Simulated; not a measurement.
# WSe: energy against volume, part 3 of 3

The task, for WSe: follow energy and moments against volume.

DFT PBE, scalar-relativistic, plane waves, PAW. The steps go on from the part before.

**8. V/V0 = 1.1, start: ferromagnetic**

The input, input.yaml:

```yaml
crystal:
  lattice:
    - [0.0, 2.93050531, 2.93050531]
    - [2.93050531, 0.0, 2.93050531]
    - [2.93050531, 2.93050531, 0.0]
  atoms:
    - { symbol: W, position: [0.0, 0.0, 0.0], spin: 1.0 }
    - { symbol: Se, position: [0.25, 0.25, 0.25] }
basis:
  ecutwfc: 420
kpoints:
  mp_grid: { grid: [12, 12, 12] }
hamiltonian:
  xc: pbe
scf:
  occupations: { method: gaussian, width: 0.1 }
  lower_state_search: "off"
output:
  forces: true
  stress: true
  eigenvalues: true
  populations: true
magnetization:
  spin_polarized: true
```

The run is started by

```console
> dft run input.yaml --threads 1 --pin off --max-ram 2560MiB --backend cpu --events-out ev --progress --plain --runs-dir out
```

Log:

```text
Warning: RAYON_NUM_THREADS=1 ignored (pool sized by the plan → 1); use --threads N
Engine: dft, x86_64-unknown-linux-gnu
Pseudopotentials: kind: paw
Pseudopotential: W, paw, valence charge 14, recommended cutoff 420 eV (normal), W.paw
Pseudopotential: Se, paw, valence charge 16, recommended cutoff 420 eV (normal), Se.paw
Functional definition: PBE
  parameter kappa = 0.804
  parameter beta = 0.06672455060314922
  exchange = pbe_x(kappa = kappa, mu = beta*pi^2/3)
  correlation = pbe_c(beta = beta)
Crystal: 2 atoms, lattice volume = 50.334 Å³
Basis set: ecut = 420 eV, 941 PW (Γ), exchange–correlation on 60×60×60 points (8 copies of the dense FFT grid, shifted against one another)
Bands: 20, of which v1, the nominal top of the filled ones, is band 15 counted from 1 (14 counted from 0)
Symmetry: 24 space group operations
Space group: F-43m (ITA 216), of the structure as read, at distance tolerance 3.7e-5 Å
Magnetic group: BNS 216.74 (UNI 1576), of the structure as read, at distance tolerance 3.7e-5 Å
k-points: 72 of 1728 (time reversal used)
Non-local potential: W, projectors of the file, l = 0: 3, l = 1: 2, l = 2: 2, l = 3: 1
Non-local potential: Se, projectors of the file, l = 0: 2, l = 1: 2, l = 2: 3, l = 3: 1
PAW form: soft (Blöchl's): semilocal exchange-correlation on the pseudo side does not see the compensation charge
PAW one-centre angular grid: W, 590 points (default); XC on 64 Gauss nodes
PAW one-centre angular grid: Se, 590 points (default); XC on 64 Gauss nodes
Initial density: superposition of atomic densities (chi_scale 0.1, normalization cell)
Starting moments: Σ|m| = 1 μB on 1 of 2 sites
Initial wavefunctions: pseudopotential atomic-orbital guess
Functional: x = pbe(κ = 0.804, μ = 0.2195149727645171), c = pbe(β = 0.06672455060314922)
iter 1 solved again at ethr=1.02e-3 eV; its pass at ethr=3.10e-3 eV (dr2=3.05e-1 eV) is discarded
SCF iter   1: F=—  HF=-15851.667382 eV  |F-HF|=—  |Δ(HF+E_count)|=         —  Δρ=2.41e-2 (↑2.41e-2 ↓2.16e-2)  dr2=3.06e-1  dr2_m=1.34e-1  M=0.783 μB ∫|m|=0.819 μB  β_m=0.30  ethr=1.02e-3  ⟨swp⟩=1.0  Hψ=17886  notcnv=0
preconditioner: auto → Kerker (q_TF=auto, 2.503 Å⁻¹)  [metal: Δε(μ)=0.012 eV  Ē_g=8.163 eV  σ=0.100 eV  W_gap=0.07  n_scr=14 (ndim 8)  ℏωp=18.1 eV  f_vac=0.006  D(μ)=4.10/eV (n_scr^D=58)]
spin=Collinear: Kerker preconditioning applied to the charge; magnetization (m = ρ↑ − ρ↓) channel mixes plain (no charge-response kernel on spin).
SCF iter   2: F=—  HF=-15851.687072 eV  |F-HF|=—  |Δ(HF+E_count)|=   1.97e-2  Δρ=1.79e-2 (↑1.79e-2 ↓1.58e-2)  dr2=1.95e-1  dr2_m=6.67e-2  M=0.833 μB ∫|m|=0.870 μB  β_m=0.30  ethr=1.02e-3  ⟨swp⟩=1.3  Hψ=3031  notcnv=0
SCF iter   3: F=—  HF=-15851.678717 eV  |F-HF|=—  |Δ(HF+E_count)|=   8.35e-3  Δρ=9.51e-3 (↑7.85e-3 ↓9.51e-3)  dr2=7.07e-3  dr2_m=3.33e-2  M=0.890 μB ∫|m|=0.928 μB  β_m=0.30  ethr=6.49e-4  ⟨swp⟩=2.3  Hψ=4014  notcnv=0
SCF iter   4: F=—  HF=-15851.691808 eV  |F-HF|=—  |Δ(HF+E_count)|=   1.31e-2  Δρ=6.90e-3 (↑6.08e-3 ↓6.90e-3)  dr2=4.09e-3  dr2_m=1.85e-2  M=0.956 μB ∫|m|=0.995 μB  β_m=1.00  ethr=2.36e-5  ⟨swp⟩=2.1  Hψ=3900  notcnv=0
SCF iter   5: F=—  HF=-15851.721145 eV  |F-HF|=—  |Δ(HF+E_count)|=   2.93e-2  Δρ=4.57e-3 (↑4.55e-3 ↓4.57e-3)  dr2=1.05e-3  dr2_m=9.40e-3  M=1.162 μB ∫|m|=1.206 μB  β_m=1.00  ethr=1.36e-5  ⟨swp⟩=2.0  Hψ=5472  notcnv=0
SCF iter   6: F=—  HF=-15851.737915 eV  |F-HF|=—  |Δ(HF+E_count)|=   1.68e-2  Δρ=3.04e-3 (↑3.00e-3 ↓3.04e-3)  dr2=2.41e-4  dr2_m=4.16e-3  M=1.302 μB ∫|m|=1.357 μB  β_m=1.00  ethr=3.50e-6  ⟨swp⟩=2.0  Hψ=5345  notcnv=0
SCF iter   7: F=—  HF=-15851.743955 eV  |F-HF|=—  |Δ(HF+E_count)|=   6.04e-3  Δρ=1.14e-3 (↑1.09e-3 ↓1.14e-3)  dr2=1.73e-4  dr2_m=5.48e-4  M=1.345 μB ∫|m|=1.412 μB  β_m=1.00  ethr=8.04e-7  ⟨swp⟩=2.1  Hψ=5630  notcnv=0
SCF iter   8: F=—  HF=-15851.745321 eV  |F-HF|=—  |Δ(HF+E_count)|=   1.37e-3  Δρ=4.14e-4 (↑3.36e-4 ↓4.14e-4)  dr2=1.14e-4  dr2_m=4.91e-5  M=1.353 μB ∫|m|=1.428 μB  β_m=0.30  ethr=5.76e-7  ⟨swp⟩=2.1  Hψ=4595  notcnv=0  defer=1
Mixer restart at iter 8: flushing history
spin-set hold released at iteration 8 (site moments contracting): the magnetisation degrees of freedom join the quasi-Newton model from the next iteration; the mixer history was flushed
SCF iter   9: F=—  HF=-15851.745817 eV  |F-HF|=—  |Δ(HF+E_count)|=   4.96e-4  Δρ=3.43e-4 (↑2.88e-4 ↓3.43e-4)  dr2=8.99e-5  dr2_m=3.40e-5  M=1.354 μB ∫|m|=1.429 μB  β_m=0.65  ethr=3.79e-7  ⟨swp⟩=1.2  Hψ=2907  notcnv=0  defer=1
SCF iter  10: F=—  HF=-15851.746360 eV  |F-HF|=—  |Δ(HF+E_count)|=   5.43e-4  Δρ=1.06e-4 (↑8.89e-5 ↓1.06e-4)  dr2=2.33e-5  dr2_m=1.84e-6  M=1.357 μB ∫|m|=1.434 μB  β_m=0.82  ethr=3.00e-7  ⟨swp⟩=2.0  Hψ=4989  notcnv=0  defer=1
SCF iter  11: F=—  HF=-15851.746372 eV  |F-HF|=—  |Δ(HF+E_count)|=   1.16e-5  Δρ=4.17e-5 (↑4.17e-5 ↓4.05e-5)  dr2=7.47e-6  dr2_m=3.55e-8  M=1.357 μB ∫|m|=1.435 μB  β_m=0.78  ethr=7.78e-8  ⟨swp⟩=2.0  Hψ=4722  notcnv=0  defer=1
SCF iter  12: F=—  HF=-15851.746373 eV  |F-HF|=—  |Δ(HF+E_count)|=   1.48e-6  Δρ=2.21e-5 (↑2.11e-5 ↓2.21e-5)  dr2=8.59e-7  dr2_m=1.11e-7  M=1.358 μB ∫|m|=1.436 μB  β_m=0.89  ethr=2.49e-8  ⟨swp⟩=2.0  Hψ=4679  notcnv=0  defer=1
iter 13 did not close the SCF: its close was put off for a magnetic moment that had not settled (scf_convergence_deferred on its scf_iter line)
SCF iter  13: F=-15851.746374 eV  HF=-15851.746374 eV  |F-HF|=1.31e-7  |Δ(HF+E_count)|=   8.08e-7  Δρ=1.16e-5 (↑8.40e-6 ↓1.16e-5)  dr2=7.26e-8  dr2_m=3.32e-8  M=1.357 μB ∫|m|=1.436 μB  β_m=0.95  ethr=3.33e-10  ⟨swp⟩=4.6  Hψ=10445  notcnv=0
SCF iter  14: F=-15851.746374 eV  HF=-15851.746374 eV  |F-HF|=4.16e-9  |Δ(HF+E_count)|=   1.70e-7  Δρ=1.40e-6 (↑1.13e-6 ↓1.40e-6)  dr2=2.08e-9  dr2_m=2.24e-10  M=1.357 μB ∫|m|=1.435 μB  ethr=2.42e-10  ⟨swp⟩=2.5  Hψ=10113  notcnv=0
SCF 1 converged in 14 iterations: F = -15851.746374 eV  dr2 = 2.08e-9
SCF converged after 14 iterations
Magnetization: 1.3574 μB (15.6787 up, 14.3213 down)
Absolute magnetization: 1.4317 μB (∫|ρ↑−ρ↓|, with the PAW one-centre terms)
Spin contamination: 0.0123 ħ² per cell (⟨S²⟩ above its minimum at these occupations)
Per-site moments (μB) at R_I (Å): [(0.8866166535173455, 1.0468804683088915), (-0.019364069248873114, 1.0468804683088915)]
Free energy (F): -15851.746374 eV
Harris-Foulkes:  -15851.746374 eV  (|F-HF|=4.16e-9)
Internal energy: -15851.736125 eV  (E = F + TS)
E sigma→0 (E₀):  -15851.741249 eV
Entropy (-TS):   -0.010249 eV (-5.125 meV/atom)
Fermi energy:    10.997473 eV
--- Per-component energies (eV) ---
  E_band       = -600.409426
  E_kinetic    = 565.344622
  E_local      = -3658.632304  (includes V_loc(G=0)·N_el)
  E_nonlocal   = -590.239793
  E_hartree    = 1662.735575
  E_xc         = -367.349883
  E_vxc        = -332.116203  (∫ρ·V_xc dr)
  E_paw        = -10476.520305  (= ΣΔE_a)
  E_vpaw       = 89.764266  (= ΣTr[D̂ρ^β])
  E_aug_tail   = -0.000663  (compensation charges beyond the density's cutoff)
  E_ewald      = -2987.073374
  E_smearing   = -0.010249  (= −TS)
  E_closure    = -0.000000  (closes the sum)
  Σ components = -15851.746374   (vs F -15851.746374, Δ=0.00e0)
--- Forces (eV/Å), atoms counted from 1 ---
  atom   1  W     -0.00000000     0.00000000    -0.00000000
  atom   2  Se    -0.00000000     0.00000000     0.00000000
  max |Σ_I F_I| component: 1.34e-16 eV/Å
--- Stress (GPa, compression-positive) ---
       -8.962144       0.000000       0.000000
        0.000000      -8.962144      -0.000000
        0.000000      -0.000000      -8.962144
  P = ⅓ Tr σ = -8.9621 GPa (-89.621 kbar)
--- Band table (eV; the first three rows and the last of 144) ---
  k-point 0 ↑: bands = ["-63.3762", "-37.9803", "-37.9803", "-37.9803", "-37.9706", "-37.9706", "-27.7293", "-27.7293", "-27.7293", "-3.9466", "5.9661", "5.9661", "5.9661", "9.9910", "9.9910", "10.8725", "14.8179", "14.8179", "14.8179", "17.3770"]
  k-point 1 ↑: bands = ["-63.3761", "-37.9803", "-37.9803", "-37.9802", "-37.9706", "-37.9706", "-27.7312", "-27.7296", "-27.7296", "-3.9068", "5.8430", "5.9917", "5.9917", "9.9692", "9.9692", "11.1305", "14.4888", "14.7522", "14.7522", "17.0973"]
  k-point 2 ↑: bands = ["-63.3761", "-37.9802", "-37.9802", "-37.9799", "-37.9706", "-37.9706", "-27.7365", "-27.7304", "-27.7304", "-3.7965", "5.5619", "6.0590", "6.0590", "9.9345", "9.9345", "11.7672", "13.6293", "14.5072", "14.5072", "16.6907"]
  k-point 71 ↓: bands = ["-62.8903", "-37.9854", "-37.9852", "-37.9843", "-37.9777", "-37.9775", "-27.0957", "-27.0855", "-27.0813", "-3.1032", "5.5702", "5.8662", "6.9711", "9.6305", "10.6955", "11.7224", "12.2829", "13.4408", "17.3550", "17.7965"]
--- Löwdin populations: 2 sites ---
  site symbol       q [e]    m [muB]
     0      W     13.7361     1.3800
     1     Se     16.0487    -0.0578
  spilling = 0.007174 (of n_electrons = 30.000000)
```

Run time: 18 s. Hardware: 1 thread of Intel Xeon at 2.70GHz, shared host; peak memory 0.45 GiB.

Read-out: -7925.8706 eV/atom at zero smearing, pressure -8.96 GPa and no gap on the mesh. Site moments in spheres: W +0.89 μB; cell moment 1.36 μB.

**9. V/V0 = 1.18, start: ferromagnetic**

Edit input.yaml of step 8 so:

```diff
@@ -2,5 +2,5 @@
   lattice:
-    - [0.0, 2.93050531, 2.93050531]
-    - [2.93050531, 0.0, 2.93050531]
-    - [2.93050531, 2.93050531, 0.0]
+    - [0.0, 2.9998920013, 2.9998920013]
+    - [2.9998920013, 0.0, 2.9998920013]
+    - [2.9998920013, 2.9998920013, 0.0]
   atoms:
```

The run is started by

```console
> dft run input.yaml --threads 1 --pin off --max-ram 2560MiB --backend cpu --events-out ev --progress --plain --runs-dir out
```

Log:

```text
Warning: RAYON_NUM_THREADS=1 ignored (pool sized by the plan → 1); use --threads N
[... 9 set-up lines as earlier in the session ...]
Crystal: 2 atoms, lattice volume = 53.994 Å³
Basis set: ecut = 420 eV, 1067 PW (Γ), exchange–correlation on 60×60×60 points (8 copies of the dense FFT grid, shifted against one another)
Bands: 20, of which v1, the nominal top of the filled ones, is band 15 counted from 1 (14 counted from 0)
[... 1 set-up line as earlier in the session ...]
Space group: F-43m (ITA 216), of the structure as read, at distance tolerance 3.8e-5 Å
Magnetic group: BNS 216.74 (UNI 1576), of the structure as read, at distance tolerance 3.8e-5 Å
k-points: 72 of 1728 (time reversal used)
[... 6 set-up lines as earlier in the session ...]
Starting moments: Σ|m| = 1 μB on 1 of 2 sites
[... 2 set-up lines as earlier in the session ...]
iter 1 solved again at ethr=9.58e-4 eV; its pass at ethr=3.10e-3 eV (dr2=2.87e-1 eV) is discarded
SCF iter   1: F=—  HF=-15851.379928 eV  |F-HF|=—  |Δ(HF+E_count)|=         —  Δρ=2.32e-2 (↑2.32e-2 ↓1.96e-2)  dr2=2.88e-1  dr2_m=1.23e-1  M=0.895 μB ∫|m|=0.931 μB  β_m=0.30  ethr=9.58e-4  ⟨swp⟩=1.0  Hψ=17851  notcnv=0
preconditioner: auto → Kerker (q_TF=auto, 2.474 Å⁻¹)  [metal: Δε(μ)=0.007 eV  Ē_g=7.757 eV  σ=0.100 eV  W_gap=0.04  n_scr=14 (ndim 8)  ℏωp=17.5 eV  f_vac=0.014  D(μ)=4.43/eV (n_scr^D=58)]
spin=Collinear: Kerker preconditioning applied to the charge; magnetization (m = ρ↑ − ρ↓) channel mixes plain (no charge-response kernel on spin).
SCF iter   2: F=—  HF=-15851.405844 eV  |F-HF|=—  |Δ(HF+E_count)|=   2.59e-2  Δρ=1.74e-2 (↑1.74e-2 ↓1.44e-2)  dr2=1.82e-1  dr2_m=6.26e-2  M=0.989 μB ∫|m|=1.028 μB  β_m=0.30  ethr=9.58e-4  ⟨swp⟩=1.5  Hψ=3135  notcnv=0
SCF iter   3: F=—  HF=-15851.411501 eV  |F-HF|=—  |Δ(HF+E_count)|=   5.66e-3  Δρ=9.29e-3 (↑7.82e-3 ↓9.29e-3)  dr2=8.62e-3  dr2_m=3.49e-2  M=1.088 μB ∫|m|=1.129 μB  β_m=1.00  ethr=6.05e-4  ⟨swp⟩=2.3  Hψ=4042  notcnv=0
SCF iter   4: F=—  HF=-15851.465528 eV  |F-HF|=—  |Δ(HF+E_count)|=   5.40e-2  Δρ=5.32e-3 (↑4.99e-3 ↓5.32e-3)  dr2=2.80e-3  dr2_m=1.25e-2  M=1.320 μB ∫|m|=1.376 μB  β_m=1.00  ethr=2.87e-5  ⟨swp⟩=2.0  Hψ=5750  notcnv=0  defer=1
SCF iter   5: F=—  HF=-15851.485024 eV  |F-HF|=—  |Δ(HF+E_count)|=   1.95e-2  Δρ=2.34e-3 (↑1.56e-3 ↓2.34e-3)  dr2=1.64e-3  dr2_m=1.53e-3  M=1.387 μB ∫|m|=1.463 μB  β_m=1.00  ethr=9.33e-6  ⟨swp⟩=2.2  Hψ=5741  notcnv=0  defer=1
SCF iter   6: F=—  HF=-15851.488685 eV  |F-HF|=—  |Δ(HF+E_count)|=   3.66e-3  Δρ=8.04e-4 (↑8.04e-4 ↓5.94e-4)  dr2=3.13e-4  dr2_m=1.98e-4  M=1.408 μB ∫|m|=1.495 μB  β_m=0.30  ethr=5.45e-6  ⟨swp⟩=2.0  Hψ=4023  notcnv=0  defer=1
Mixer restart at iter 6: flushing history
spin-set hold released at iteration 6 (site moments contracting): the magnetisation degrees of freedom join the quasi-Newton model from the next iteration; the mixer history was flushed
SCF iter   7: F=—  HF=-15851.489518 eV  |F-HF|=—  |Δ(HF+E_count)|=   8.33e-4  Δρ=6.45e-4 (↑6.45e-4 ↓5.24e-4)  dr2=2.20e-4  dr2_m=1.40e-4  M=1.411 μB ∫|m|=1.500 μB  β_m=0.65  ethr=1.04e-6  ⟨swp⟩=1.4  Hψ=3238  notcnv=0  defer=1
SCF iter   8: F=—  HF=-15851.490570 eV  |F-HF|=—  |Δ(HF+E_count)|=   1.05e-3  Δρ=2.14e-4 (↑2.14e-4 ↓2.05e-4)  dr2=5.69e-5  dr2_m=1.50e-5  M=1.422 μB ∫|m|=1.515 μB  β_m=0.70  ethr=7.32e-7  ⟨swp⟩=2.0  Hψ=4296  notcnv=0  defer=1
SCF iter   9: F=—  HF=-15851.490608 eV  |F-HF|=—  |Δ(HF+E_count)|=   3.82e-5  Δρ=1.22e-4 (↑1.05e-4 ↓1.22e-4)  dr2=2.72e-5  dr2_m=3.29e-6  M=1.425 μB ∫|m|=1.519 μB  β_m=0.85  ethr=1.90e-7  ⟨swp⟩=2.0  Hψ=4524  notcnv=0  defer=1
SCF iter  10: F=—  HF=-15851.490636 eV  |F-HF|=—  |Δ(HF+E_count)|=   2.77e-5  Δρ=3.31e-5 (↑2.75e-5 ↓3.31e-5)  dr2=2.66e-6  dr2_m=1.70e-7  M=1.428 μB ∫|m|=1.523 μB  β_m=0.93  ethr=9.07e-8  ⟨swp⟩=2.0  Hψ=3673  notcnv=0  defer=1
SCF iter  11: F=—  HF=-15851.490638 eV  |F-HF|=—  |Δ(HF+E_count)|=   2.10e-6  Δρ=1.69e-5 (↑1.69e-5 ↓1.63e-5)  dr2=3.71e-7  dr2_m=8.58e-8  M=1.428 μB ∫|m|=1.523 μB  β_m=0.96  ethr=8.86e-9  ⟨swp⟩=2.0  Hψ=4818  notcnv=0  defer=1
iter 12 did not close the SCF: its close was put off for a magnetic moment that had not settled (scf_convergence_deferred on its scf_iter line)
SCF iter  12: F=-15851.490639 eV  HF=-15851.490639 eV  |F-HF|=2.94e-8  |Δ(HF+E_count)|=   4.99e-7  Δρ=5.57e-6 (↑4.26e-6 ↓5.57e-6)  dr2=3.32e-8  dr2_m=7.04e-9  M=1.428 μB ∫|m|=1.522 μB  β_m=0.98  ethr=3.33e-10  ⟨swp⟩=6.7  Hψ=12089  notcnv=0
SCF iter  13: F=-15851.490639 eV  HF=-15851.490639 eV  |F-HF|=9.80e-10  |Δ(HF+E_count)|=   4.69e-8  Δρ=1.24e-6 (↑1.24e-6 ↓6.80e-7)  dr2=8.90e-10  dr2_m=2.65e-10  M=1.428 μB ∫|m|=1.522 μB  ethr=1.11e-10  ⟨swp⟩=2.1  Hψ=9335  notcnv=0
SCF 1 converged in 13 iterations: F = -15851.490639 eV  dr2 = 8.90e-10
SCF converged after 13 iterations
Magnetization: 1.4276 μB (15.7138 up, 14.2862 down)
Absolute magnetization: 1.5178 μB (∫|ρ↑−ρ↓|, with the PAW one-centre terms)
Spin contamination: 0.0153 ħ² per cell (⟨S²⟩ above its minimum at these occupations)
Per-site moments (μB) at R_I (Å): [(0.9651831279034739, 1.0716678562159103), (-0.029160142660961327, 1.0716678562159103)]
Free energy (F): -15851.490639 eV
Harris-Foulkes:  -15851.490639 eV  (|F-HF|=9.80e-10)
Internal energy: -15851.478008 eV  (E = F + TS)
E sigma→0 (E₀):  -15851.484324 eV
Entropy (-TS):   -0.012630 eV (-6.315 meV/atom)
Fermi energy:    10.032213 eV
--- Per-component energies (eV) ---
  E_band       = -628.886876
  E_kinetic    = 562.581931
  E_local      = -3766.055434  (includes V_loc(G=0)·N_el)
  E_nonlocal   = -590.204169
  E_hartree    = 1702.770902
  E_xc         = -366.086254
  E_vxc        = -330.418637  (∫ρ·V_xc dr)
  E_paw        = -10476.501141  (= ΣΔE_a)
  E_vpaw       = 89.667933  (= ΣTr[D̂ρ^β])
  E_aug_tail   = -0.000671  (compensation charges beyond the density's cutoff)
  E_ewald      = -2917.983174
  E_smearing   = -0.012630  (= −TS)
  E_closure    = 0.000000  (closes the sum)
  Σ components = -15851.490639   (vs F -15851.490639, Δ=0.00e0)
--- Forces (eV/Å), atoms counted from 1 ---
  atom   1  W     -0.00000000     0.00000000    -0.00000000
  atom   2  Se    -0.00000000     0.00000000     0.00000000
  max |Σ_I F_I| component: 9.71e-17 eV/Å
--- Stress (GPa, compression-positive) ---
      -13.047933      -0.000000       0.000000
        0.000000     -13.047933      -0.000000
        0.000000      -0.000000     -13.047933
  P = ⅓ Tr σ = -13.0479 GPa (-130.479 kbar)
--- Band table (eV; the first three rows and the last of 144) ---
  k-point 0 ↑: bands = ["-64.5005", "-38.9402", "-38.9402", "-38.9402", "-38.9329", "-38.9329", "-28.8335", "-28.8335", "-28.8335", "-4.6496", "5.2126", "5.2126", "5.2126", "8.9960", "8.9960", "9.6317", "13.4032", "13.4032", "13.4032", "16.0677"]
  k-point 1 ↑: bands = ["-64.5004", "-38.9402", "-38.9402", "-38.9401", "-38.9329", "-38.9329", "-28.8348", "-28.8337", "-28.8337", "-4.6156", "5.0908", "5.2351", "5.2351", "8.9782", "8.9782", "9.8759", "13.1067", "13.3322", "13.3322", "15.8165"]
  k-point 2 ↑: bands = ["-64.5004", "-38.9402", "-38.9402", "-38.9400", "-38.9329", "-38.9329", "-28.8384", "-28.8343", "-28.8343", "-4.5214", "4.8141", "5.2944", "5.2944", "8.9508", "8.9508", "10.4750", "12.3331", "13.0951", "13.0951", "15.4570"]
  k-point 71 ↓: bands = ["-63.9872", "-38.9470", "-38.9469", "-38.9463", "-38.9412", "-38.9411", "-28.1547", "-28.1478", "-28.1449", "-3.9501", "4.7707", "5.1291", "6.0858", "8.8262", "9.7597", "10.7116", "11.1652", "12.2310", "15.7888", "16.4380"]
--- Löwdin populations: 2 sites ---
  site symbol       q [e]    m [muB]
     0      W     13.6825     1.4624
     1     Se     16.1070    -0.0688
  spilling = 0.007014 (of n_electrons = 30.000000)
```

It took 21 s on 1 thread of Intel Xeon at 2.70GHz, shared host; peak memory 0.46 GiB.

This run gives -7925.7422 eV/atom at zero smearing, pressure -13.05 GPa and no gap on the mesh. Site moments in spheres: W +0.97 μB; cell moment 1.43 μB.

**10. What the volume changes**

The cell is scaled evenly at fixed fractional positions; V0 is the volume of the base cell. Start: ferromagnetic. The moments by site are integrated in spheres around the atoms, sized by the neighbour distance.

```
V/V0  energy above the lowest (meV/atom)  pressure (GPa)  cell moment (μB)  site moments (μB)
0.80                                 460            41.2              0.00     none over 0.05
0.86                                 191            22.9              0.00     none over 0.05
0.92                                53.9             9.9              0.00     none over 0.05
0.96                                17.5             3.5              0.33            W +0.21
1.00                                0.00             0.0              1.28            W +0.79
1.04                                12.1            -4.2              1.33            W +0.84
1.10                                69.6            -9.0              1.36            W +0.89
1.18                                 198           -13.0              1.43            W +0.96
```

**11. Summary of results**

The summary covers parts 1 to 3.

```
                           quantity        value
lowest point, start “ferromagnetic”  V/V0 = 1.00
```

What this shows: For the start “ferromagnetic” the lowest point lies at V/V0 = 1.00. The pressure passes through zero near V/V0 = 1.000, about 22.88 Å³/atom. The moments vanish at V/V0 = 0.92 and below and stand from 0.96 up, reaching 0.96 μB: expansion narrows the bands and favours magnetism. The runs treat W without spin-orbit coupling.
